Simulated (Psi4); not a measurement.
**triplet BNH3F3: levels of theory compared**

Aim: a comparison of 6 runs (U-r2SCAN/cc-pVDZ, U-revPBE/cc-pVDZ, UBLYP/cc-pVDZ, UM06-L/cc-pVDZ, USVWN5/cc-pVDZ, UTPSS/cc-pVDZ) of triplet BNH3F3. 

Program for the calculation: Psi4 1.11.

### Step 1. The system as given

BNH3F3 has 8 atoms, charge 0, and is taken as a triplet. As SMILES of the parent species, `[NH3+][B-](F)(F)F`. The coordinates come from a PBE0-D4/def2-TZVP relaxation. That shape belongs to the parent species and isn't relaxed for this state.

Bond lengths: N1–B2 1.674 Å, B2–F3 1.368 Å, B2–F4 1.368 Å, B2–F5 1.368 Å, N1–H6 1.015 Å, N1–H7 1.015 Å, N1–H8 1.015 Å. Some angles: N1–B2–F3 104.1°, N1–B2–F4 104.1°, N1–B2–F5 104.1°, F3–B2–F4 114.2°, F3–B2–F5 114.2°, F4–B2–F5 114.2°, B2–N1–H6 110.1°, B2–N1–H7 110.1°, B2–N1–H8 110.1°, H6–N1–H7 108.9°.

### Step 2. The energy at U-r2SCAN/cc-pVDZ (run 1)

Input file input.in:

```
memory 1.6 GB

molecule {
  0 3
  N     -0.501800    -0.052400     0.645700
  B      0.531500     0.038700    -0.668100
  F      1.521100    -0.860400    -0.378100
  F     -0.251400    -0.312100    -1.733900
  F      0.943600     1.343300    -0.679400
  H     -1.280300     0.587300     0.522000
  H     -0.006300     0.194600     1.496700
  H     -0.864300    -0.996100     0.739300
  symmetry c1
  no_reorient
  no_com
}

set reference uks
set puream true
set e_convergence 1e-09
set d_convergence 1e-08
set scf_type pk
set dft_radial_points 99
set dft_spherical_points 590
set maxiter 200

e, wfn = energy('r2scan/cc-pVDZ', return_wfn=True)
oeprop(wfn, 'MULLIKEN_CHARGES', 'QUADRUPOLE', 'DIPOLE', title='R2SCAN')
print_variables()
```

The run is started by

```console
psi4 -i input.in -o input.out -n 1
```

input.out:

```text
[...]
  Running in c1 symmetry.
[...]
  Nuclear repulsion =  191.439123084637203
[...]
  Multiplicity = 3
[...]
  Nalpha       = 22
  Nbeta        = 20
[...]
    Number of basis functions: 85
[...]
   @UKS iter   1:  -380.41750443200470   -4.54154e-02   8.55066e-03 ADIIS/DIIS
[...]
   @UKS iter  16:  -380.67507591588804   -4.54747e-13   6.99009e-09 DIIS
[...]
   @S^2 Observed:                2.005774081E+00
[...]
  @UKS Final Energy:  -380.67507591588804
   => Energetics <=
    Nuclear Repulsion Energy =            191.4391230846372025
    One-Electron Energy =                -906.2018638978900071
    Two-Electron Energy =                 377.4074818292991722
    DFT Exchange-Correlation Energy =     -43.3198169319344260
    Empirical Dispersion Energy =           0.0000000000000000
    VV10 Nonlocal Energy =                  0.0000000000000000
    Total Energy =                       -380.6750759158880442
[...]
 Multipole Moments:
 ------------------------------------------------------------------------------------
     Multipole            Electronic (a.u.)      Nuclear  (a.u.)        Total (a.u.)
 ------------------------------------------------------------------------------------
 L = 1.  Multiply by 2.5417464519 to convert [e a0] to [Debye]
 Dipole X            :        -31.9374474           31.9622608            0.0248134
 Dipole Y            :         -2.1701985            2.1726181            0.0024197
 Dipole Z            :         40.0022896          -40.0342259           -0.0319363
 Magnitude           :                                                    0.0405152
 L = 2.  Multiply by 1.3450342976 to convert [e a0^2] to [Debye ang]
 Quadrupole XX       :       -147.6313865          124.8703501          -22.7610364
 Quadrupole XY       :         -2.5853573            2.6065094            0.0211521
[...]
  Mulliken Charges: (a.u.)
   Center  Symbol    Alpha    Beta     Spin     Total
       1     N     3.42574  3.10933  0.31641  0.46493
       2     B     2.33081  2.38849 -0.05768  0.28071
       3     F     4.62577  4.44993  0.17584 -0.07571
       4     F     4.62584  4.44986  0.17597 -0.07570
       5     F     4.62583  4.44989  0.17594 -0.07572
       6     H     0.78855  0.38420  0.40435 -0.17275
       7     H     0.78872  0.38415  0.40457 -0.17287
       8     H     0.78874  0.38415  0.40459 -0.17288
   Total alpha = 22.00000, Total beta = 20.00000, Total charge = -0.00000
[...]
```

It took 46 s on 1 thread of Intel Xeon 6975P-C (Granite Rapids), shared host; peak memory 1.1 GiB.

### Step 3. Energy and forces at U-revPBE/cc-pVDZ (run 2)

Input file input.json:

```json
{
 "schema_name": "qcschema_input",
 "schema_version": 1,
 "molecule": {
  "schema_name": "qcschema_molecule",
  "schema_version": 2,
  "symbols": ["N", "B", "F", "F", "F", "H", "H", "H"],
  "geometry": [-0.94826457, -0.09902165, 1.22019616, 1.00438944, 0.0731324, -1.26252602, 2.87446241, -1.62592036, -0.71450545, -0.47507715, -0.58978352, -3.27659613, 1.78314557, 2.5384691, -1.28387993, -2.41941636, 1.10983615, 0.98643704, -0.01190527, 0.3677407, 2.82835309, -1.63329029, -1.88235619, 1.39707452],
  "molecular_charge": 0,
  "molecular_multiplicity": 3,
  "fix_symmetry": "c1"
 },
 "driver": "gradient",
 "model": {
  "method": "revpbe",
  "basis": "cc-pVDZ"
 },
 "keywords": {
  "reference": "uks",
  "puream": true,
  "e_convergence": 1e-09,
  "d_convergence": 1e-08,
  "scf_type": "pk",
  "dft_radial_points": 99,
  "dft_spherical_points": 590,
  "maxiter": 200
 }
}
```

The run is started by

```console
psi4 --qcschema input.json -n 1 --memory 1600MB
```

stdout:

```text
[...]
  Running in c1 symmetry.
[...]
  Nuclear repulsion =  191.439123136867011
[...]
  Multiplicity = 3
[...]
  Nalpha       = 22
  Nbeta        = 20
[...]
    Number of basis functions: 85
[...]
   @UKS iter   1:  -380.43420390912809    2.54944e-02   9.08095e-03 DIIS/ADIIS
[...]
   @UKS iter  16:  -380.71394974832452   -3.01270e-12   4.65097e-09 DIIS
[...]
   @S^2 Observed:                2.002225280E+00
[...]
  @UKS Final Energy:  -380.71394974832452
   => Energetics <=
    Nuclear Repulsion Energy =            191.4391231368670105
    One-Electron Energy =                -906.1580276981047746
    Two-Electron Energy =                 377.3399919133560161
    DFT Exchange-Correlation Energy =     -43.3350371004427828
    Empirical Dispersion Energy =           0.0000000000000000
    VV10 Nonlocal Energy =                  0.0000000000000000
    Total Energy =                       -380.7139497483245236
[...]
 Multipole Moments:
 ------------------------------------------------------------------------------------
     Multipole            Electronic (a.u.)      Nuclear  (a.u.)        Total (a.u.)
 ------------------------------------------------------------------------------------
 L = 1.  Multiply by 2.5417464519 to convert [e a0] to [Debye]
 Dipole X            :          4.2444754           -4.1662771            0.0781983
 Dipole Y            :          0.3746288           -0.3675062            0.0071226
 Dipole Z            :         -5.3974616            5.2976523           -0.0998093
 Magnitude           :                                                    0.1269945
[...]
  -Total Gradient:
     Atom            X                  Y                   Z
    ------   -----------------  -----------------  -----------------
       1       -0.006786208795    -0.000577559567     0.008590507120
       2       -0.018451384371    -0.001644045934     0.023476328018
       3       -0.011123306599     0.015106035066    -0.011128048855
       4        0.017757286480     0.006154609343     0.010971141438
       5       -0.001712545390    -0.020794835728    -0.006210794521
       6        0.044242986583    -0.043245249851     0.017859974671
       7       -0.040533822321    -0.017098126954    -0.046981848871
       8        0.016548214399     0.062107706203     0.003402534786
[...]
```

The result, in JSON:

```text
{
 "driver": "gradient",
 "model": {
  "method": "revpbe",
  "basis": "cc-pVDZ"
 },
 "success": true,
 "return_result": [-0.006786208795106857, -0.000577559567344242, 0.0085905071202141, -0.018451384371041067, -0.0016440459341685032, 0.023476328018242038, -0.011123306598502414, 0.015106035065935636, -0.011128048855100048, 0.01775728648048361, 0.006154609343435674, 0.010971141437908671, -0.001712545389589662, -0.020794835727612926, -0.006210794520765001, 0.044242986583260924, -0.04324524985064024, 0.017859974670594803, -0.04053382232106928, -0.017098126954425336, -0.046981848870615295, 0.016548214398641778, 0.06210770620305717, 0.003402534786056413],
 "properties": {
  "calcinfo_nbasis": 85,
  "calcinfo_nmo": 85,
  "calcinfo_nalpha": 22,
  "calcinfo_nbeta": 20,
  "calcinfo_natom": 8,
  "nuclear_repulsion_energy": 191.439123136867,
  "return_energy": -380.7139497483245,
  "return_gradient": [-0.006786208795106857, -0.000577559567344242, 0.0085905071202141, -0.018451384371041067, -0.0016440459341685032, 0.023476328018242038, -0.011123306598502414, 0.015106035065935636, -0.011128048855100048, 0.01775728648048361, 0.006154609343435674, 0.010971141437908671, -0.001712545389589662, -0.020794835727612926, -0.006210794520765001, 0.044242986583260924, -0.04324524985064024, 0.017859974670594803, -0.04053382232106928, -0.017098126954425336, -0.046981848870615295, 0.016548214398641778, 0.06210770620305717, 0.003402534786056413],
  "scf_one_electron_energy": -906.1580276981048,
  "scf_two_electron_energy": 377.339991913356,
  "scf_xc_energy": -43.33503710044278,
  "scf_dipole_moment": [0.07819829925455579, 0.007122575115273699, -0.09980927425925401],
  "scf_total_energy": -380.7139497483245,
  "scf_total_gradient": [-0.006786208795106857, -0.000577559567344242, 0.0085905071202141, -0.018451384371041067, -0.0016440459341685032, 0.023476328018242038, -0.011123306598502414, 0.015106035065935636, -0.011128048855100048, 0.01775728648048361, 0.006154609343435674, 0.010971141437908671, -0.001712545389589662, -0.020794835727612926, -0.006210794520765001, 0.044242986583260924, -0.04324524985064024, 0.017859974670594803, -0.04053382232106928, -0.017098126954425336, -0.046981848870615295, 0.016548214398641778, 0.06210770620305717, 0.003402534786056413],
  "scf_iterations": 16
 }
}
```

Wall time 28 s (1 thread of Intel Xeon 6975P-C (Granite Rapids), shared host); peak memory 0.81 GiB.

Run 3 isn't shown in full; the table further down has it.

### Step 4. The energy at UM06-L/cc-pVDZ (run 4)

Input file bf3h3n.dat:

```
memory 1600 mb

molecule m {
  0 3
  N     -0.501800    -0.052400     0.645700
  B      0.531500     0.038700    -0.668100
  F      1.521100    -0.860400    -0.378100
  F     -0.251400    -0.312100    -1.733900
  F      0.943600     1.343300    -0.679400
  H     -1.280300     0.587300     0.522000
  H     -0.006300     0.194600     1.496700
  H     -0.864300    -0.996100     0.739300
  symmetry c1
  no_reorient
  no_com
}

set globals {
  reference uks
  puream true
  e_convergence 1e-09
  d_convergence 1e-08
  scf_type pk
  dft_radial_points 99
  dft_spherical_points 590
  maxiter 200
}

e, wfn = energy('m06-l/cc-pVDZ', return_wfn=True)
oeprop(wfn, 'QUADRUPOLE', 'LOWDIN_CHARGES', 'WIBERG_LOWDIN_INDICES', title='M06-L')
```

The run is started by

```console
psi4 bf3h3n.dat bf3h3n.out -n 1
```

bf3h3n.out:

```text
[...]
  Running in c1 symmetry.
[...]
  Nuclear repulsion =  191.439123084637203
[...]
  Multiplicity = 3
[...]
  Nalpha       = 22
  Nbeta        = 20
[...]
    Number of basis functions: 85
[...]
   @UKS iter   1:  -380.53766840052759   -8.96371e-02   8.30418e-03 ADIIS/DIIS
[...]
   @UKS iter  16:  -380.78174207036966   -1.70530e-13   7.69194e-09 DIIS
[...]
   @S^2 Observed:                2.004508604E+00
[...]
    Orbital Energies [Eh]
    ---------------------
    Alpha Occupied:
       1A    -24.570019     2A    -24.570006     3A    -24.569987
       4A    -14.320791     5A     -6.835208     6A     -1.269670
       7A     -1.232372     8A     -1.232366     9A     -0.985564
      10A     -0.606049    11A     -0.571663    12A     -0.571651
      13A     -0.541945    14A     -0.524562    15A     -0.524557
      16A     -0.444791    17A     -0.444784    18A     -0.422392
      19A     -0.421163    20A     -0.421161    21A     -0.396362
      22A     -0.028771
    Alpha Virtual:
      23A      0.045207    24A      0.045223    25A      0.131843
[...]
  @UKS Final Energy:  -380.78174207036966
   => Energetics <=
    Nuclear Repulsion Energy =            191.4391230846372025
    One-Electron Energy =                -906.2019886581210812
    Two-Electron Energy =                 377.4252350352587086
    DFT Exchange-Correlation Energy =     -43.4441115321445395
    Empirical Dispersion Energy =           0.0000000000000000
    VV10 Nonlocal Energy =                  0.0000000000000000
    Total Energy =                       -380.7817420703696598
[...]
 Multipole Moments:
 ------------------------------------------------------------------------------------
     Multipole            Electronic (a.u.)      Nuclear  (a.u.)        Total (a.u.)
 ------------------------------------------------------------------------------------
 L = 1.  Multiply by 2.5417464519 to convert [e a0] to [Debye]
 Dipole X            :        -31.9172864           31.9622608            0.0449744
 Dipole Y            :         -2.1684735            2.1726181            0.0041446
 Dipole Z            :         39.9766810          -40.0342259           -0.0575450
 Magnitude           :                                                    0.0731525
 L = 2.  Multiply by 1.3450342976 to convert [e a0^2] to [Debye ang]
 Quadrupole XX       :       -147.6243620          124.8703501          -22.7540119
 Quadrupole XY       :         -2.5843614            2.6065094            0.0221480
[...]
```

Wall time 41 s (1 thread of Intel Xeon 6975P-C (Granite Rapids), shared host); peak memory 1.1 GiB.

Run 5 isn't shown in full; the table further down has it.

### Step 5. The energy at UTPSS/cc-pVDZ (run 6)

Input file bf3h3n.json:

```json
{
  "schema_name": "qcschema_input",
  "schema_version": 1,
  "molecule": {
    "schema_name": "qcschema_molecule",
    "schema_version": 2,
    "symbols": ["N", "B", "F", "F", "F", "H", "H", "H"],
    "geometry": [-0.94826457, -0.09902165, 1.22019616, 1.00438944, 0.0731324, -1.26252602, 2.87446241, -1.62592036, -0.71450545, -0.47507715, -0.58978352, -3.27659613, 1.78314557, 2.5384691, -1.28387993, -2.41941636, 1.10983615, 0.98643704, -0.01190527, 0.3677407, 2.82835309, -1.63329029, -1.88235619, 1.39707452],
    "molecular_charge": 0,
    "molecular_multiplicity": 3,
    "fix_symmetry": "c1",
    "fix_com": true,
    "fix_orientation": true
  },
  "driver": "energy",
  "model": {
    "method": "tpss",
    "basis": "cc-pVDZ"
  },
  "keywords": {
    "reference": "uks",
    "puream": true,
    "e_convergence": 1e-09,
    "d_convergence": 1e-08,
    "scf_type": "pk",
    "dft_radial_points": 99,
    "dft_spherical_points": 590,
    "maxiter": 200
  }
}
```

The run is started by

```console
psi4 --qcschema bf3h3n.json -n 1 --memory 1600MB
```

stdout:

```text
[...]
  Running in c1 symmetry.
[...]
  Nuclear repulsion =  191.439123136867011
[...]
  Multiplicity = 3
[...]
  Nalpha       = 22
  Nbeta        = 20
[...]
    Number of basis functions: 85
[...]
   @UKS iter   1:  -380.59504624451949    7.19179e-03   9.08339e-03 DIIS/ADIIS
[...]
   @UKS iter  16:  -380.87503532261042   -2.27374e-12   7.24209e-09 DIIS
[...]
   @S^2 Observed:                2.003526085E+00
[...]
    Orbital Energies [Eh]
    ---------------------
    Alpha Occupied:
       1A    -24.482062     2A    -24.482044     3A    -24.482035
       4A    -14.248298     5A     -6.775522     6A     -1.205776
       7A     -1.165616     8A     -1.165610     9A     -0.946369
      10A     -0.585790    11A     -0.553718    12A     -0.553704
      13A     -0.525406    14A     -0.504677    15A     -0.504670
      16A     -0.426511    17A     -0.426510    18A     -0.406685
      19A     -0.402212    20A     -0.402209    21A     -0.376034
      22A     -0.033345
    Alpha Virtual:
      23A      0.036104    24A      0.036122    25A      0.108569
[...]
  @UKS Final Energy:  -380.87503532261042
   => Energetics <=
    Nuclear Repulsion Energy =            191.4391231368670105
    One-Electron Energy =                -906.2556902569315298
    Two-Electron Energy =                 377.4631768699027816
    DFT Exchange-Correlation Energy =     -43.5216450724486634
    Empirical Dispersion Energy =           0.0000000000000000
    VV10 Nonlocal Energy =                  0.0000000000000000
    Total Energy =                       -380.8750353226104153
[...]
 Multipole Moments:
 ------------------------------------------------------------------------------------
     Multipole            Electronic (a.u.)      Nuclear  (a.u.)        Total (a.u.)
 ------------------------------------------------------------------------------------
 L = 1.  Multiply by 2.5417464519 to convert [e a0] to [Debye]
 Dipole X            :        -31.9120541           31.9622608            0.0502067
 Dipole Y            :         -2.1679294            2.1726181            0.0046887
 Dipole Z            :         39.9699484          -40.0342259           -0.0642775
 Magnitude           :                                                    0.0816964
[...]
```

The result, in JSON:

```text
{
 "driver": "energy",
 "model": {
  "method": "tpss",
  "basis": "cc-pVDZ"
 },
 "success": true,
 "return_result": -380.8750353226104,
 "properties": {
  "calcinfo_nbasis": 85,
  "calcinfo_nmo": 85,
  "calcinfo_nalpha": 22,
  "calcinfo_nbeta": 20,
  "calcinfo_natom": 8,
  "nuclear_repulsion_energy": 191.439123136867,
  "return_energy": -380.8750353226104,
  "scf_one_electron_energy": -906.2556902569315,
  "scf_two_electron_energy": 377.4631768699028,
  "scf_xc_energy": -43.52164507244866,
  "scf_dipole_moment": [0.05020670474752009, 0.004688669191104999, -0.0642775122950141],
  "scf_total_energy": -380.8750353226104,
  "scf_iterations": 16
 }
}
```

Run time: 53 s. Hardware: 1 thread of Intel Xeon 6975P-C (Granite Rapids), shared host; peak memory 1.1 GiB.

### Step 6. Overview of the runs

| run | level | task | energy (Eh) | dipole moment (D) | HOMO energy (eV) | ⟨S²⟩ | wall time |
| --- | --- | --- | --- | --- | --- | --- | --- |
| 1 | U-r2SCAN/cc-pVDZ | energy | -380.675076 | 0.10 | -1.19 | 2.006 | 46 s |
| 2 | U-revPBE/cc-pVDZ | gradient | -380.713950 | 0.32 | -0.85 | 2.002 | 28 s |
| 3 | UBLYP/cc-pVDZ | energy | -380.786131 | 0.23 | -0.74 | 2.002 | 21 s |
| 4 | UM06-L/cc-pVDZ | energy | -380.781742 | 0.19 | -0.78 | 2.005 | 41 s |
| 5 | USVWN5/cc-pVDZ | energy | -378.214645 | 0.17 | -0.97 | 2.001 | 15 s |
| 6 | UTPSS/cc-pVDZ | energy | -380.875035 | 0.21 | -0.91 | 2.004 | 53 s |

### Step 7. Results

| quantity | value |
| --- | --- |
| run 6: total energy | -380.87504 Eh |
| run 6: dipole moment | 0.21 D |
| run 6: HOMO energy (highest over α and β) | -0.91 eV |
| run 6: ⟨S²⟩ | 2.004 |

What this shows: The dipole moment runs from 0.10 D (U-r2SCAN/cc-pVDZ) to 0.32 D (U-revPBE/cc-pVDZ). Totals of different functionals can't be ranked against each other. All runs together took 3.4 min, the longest 53 s.
